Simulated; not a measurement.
# wB97M-V/STO-3G run of N2O (nitrous oxide)

Aim: the electronic atomisation energy of N2O (nitrous oxide) at wB97M-V/STO-3G, from 3 runs. 

Program for the calculation: unnamed code.

30 further runs of the same task are left out: 6 that didn't finish, 24 set aside as unsound or not needed.

**1. The structure to begin with**

N2O has 3 atoms, charge 0, and is taken as a singlet. As SMILES, `N#[N+][O-]`. Geometry: relaxed at PBE0-D4/def2-TZVP.

Bond lengths: N1–N2 1.118 Å, N2–O3 1.174 Å. Angles: N1–N2–O3 180.0°.

**2. The energy at wB97M-V/STO-3G**

Contents of input.yaml:

```yaml
basis:
  gaussian: {orbitals: STO-3G}
crystal:
  periodic: [false, false, false]
  atoms:
    - symbol: N
      position_ang: [-0.511700, 1.001300, -0.167900]
    - symbol: N
      position_ang: [-0.008400, 0.016500, -0.002800]
    - symbol: O
      position_ang: [0.520100, -1.017800, 0.170700]
accuracy: high
hamiltonian: {xc: {name: wB97M-V}}
```

On the command line:

```sh
$ dft run input.yaml --threads 1 --pin off --max-ram 2610MiB --events-out events.jsonl --progress --plain --runs-dir runs
```

Standard output:

```text
Warning: RAYON_NUM_THREADS=1 ignored (pool sized by the plan → 1); use --threads N
Functional definition: wB97M-V
  name "wB97M-V"
  parameter omega = 0.3/bohr
  parameter cx = 0.15
  parameter cx01 = 1.007
  parameter cx10 = 0.259
  parameter css00 = 0.443
  parameter css04 = -1.437
  parameter css10 = -4.535
  parameter css20 = -3.390
  parameter css43 = 4.278
  parameter cos00 = 1.000
  parameter cos10 = 1.358
  parameter cos20 = 2.924
  parameter cos21 = -8.812
  parameter cos60 = -1.390
  parameter cos61 = 9.142
  parameter b = 6.0
  parameter c = 0.01
  gx(w, u) = 1 - cx + cx01*u + cx10*w
  gss(w, u) = css00 + css04*u^4 + css10*w + css20*w^2 + css43*w^4*u^3
  gos(w, u) = cos00 + cos10*w + (cos20 + cos21*u)*w^2 + (cos60 + cos61*u)*w^6
  exchange = spin_sum(e_x_unif_sr(omega)*gx(b97_w, b97_u_x)) + cx*exact_x_sr(omega) + exact_x_lr(omega)
  correlation = spin_sum(e_c_pw_mod_same_spin*gss(b97_w, b97_u_same))
      + integral(e_c_pw_mod_opposite_spin*gos(b97_w_opposite, b97_u_opposite)) + vv10(b, c)
252 factors; integrals over basis functions are off by at most 2.3e-8 eV
111 factors; integrals over basis functions are off by at most 5.6e-10 eV
mean field evaluation 1: about -4952.0806 eV, gradient 4.0e1 eV
mean field evaluation 2: about -4952.4123 eV, gradient 3.9e1 eV
mean field evaluation 4: about -4955.8878 eV, gradient 1.0e0 eV
mean field evaluation 8: about -4955.8586 eV, gradient 6.4e-3 eV
mean field evaluation 16: about -4955.8586 eV, gradient 4.8e-8 eV
mean field -4955.85859872 eV, -182.1244443014 hartree, gradient 4.7e-8 eV, S^2 0.000000; 0 other end points of the search recorded, 0 dependent functions left out
reference -4955.85859967 eV, -182.1244443362 hartree; 11, 11 occupied and 4, 4 virtual orbitals, 252 factors
Total energy: -4955.85859967 eV, -182.1244443362 hartree
```

Run time: 7.5 s. Hardware: 1 thread of Intel Xeon Platinum 8375C at 2.90GHz (Ice Lake), shared host; peak memory 0.21 GiB.

**3. The N atom at the same level**

Contents of run.yaml:

```yaml
crystal:
  periodic: [false, false, false]
  atoms:
    - symbol: "N"
      position_ang: [0.000000, 0.000000, 0.000000]
basis:
  gaussian: {orbitals: STO-3G}
magnetization: {spin_polarized: true, initial_magnetization: 3}
hamiltonian: {xc: {name: wB97M-V}}
accuracy: high
```

Run the same way, it converges to -53.89131 Eh (log not shown).

**4. The O atom, same level**

Contents of job.yaml:

```yaml
crystal:
  periodic: [false, false, false]
  atoms:
    - {symbol: O, position_ang: [0.000000, 0.000000, 0.000000]}
basis:
  gaussian: {orbitals: STO-3G}
magnetization: {spin_polarized: true, initial_magnetization: 2}
accuracy: high
hamiltonian: {xc: {name: wB97M-V}}
```

Run the same way, it converges to -74.04146 Eh (log not shown).

**5. Outcome**

Level: wB97M-V/STO-3G.

| quantity | value |
| --- | --- |
| molecule: total energy | -182.12444 Eh |
| N atom: total energy | -53.89131 Eh |
| N atom: ⟨S²⟩ | 3.750 |
| O atom: total energy | -74.04146 Eh |
| O atom: ⟨S²⟩ | 2.000 |
| electronic atomisation energy | 8.173 eV |

What this shows: Taking the molecule apart into free atoms costs 8.17 eV (188 kcal/mol), before zero-point energy and without spin-orbit coupling. In a minimal basis such a difference can be off by several eV, whatever the method.
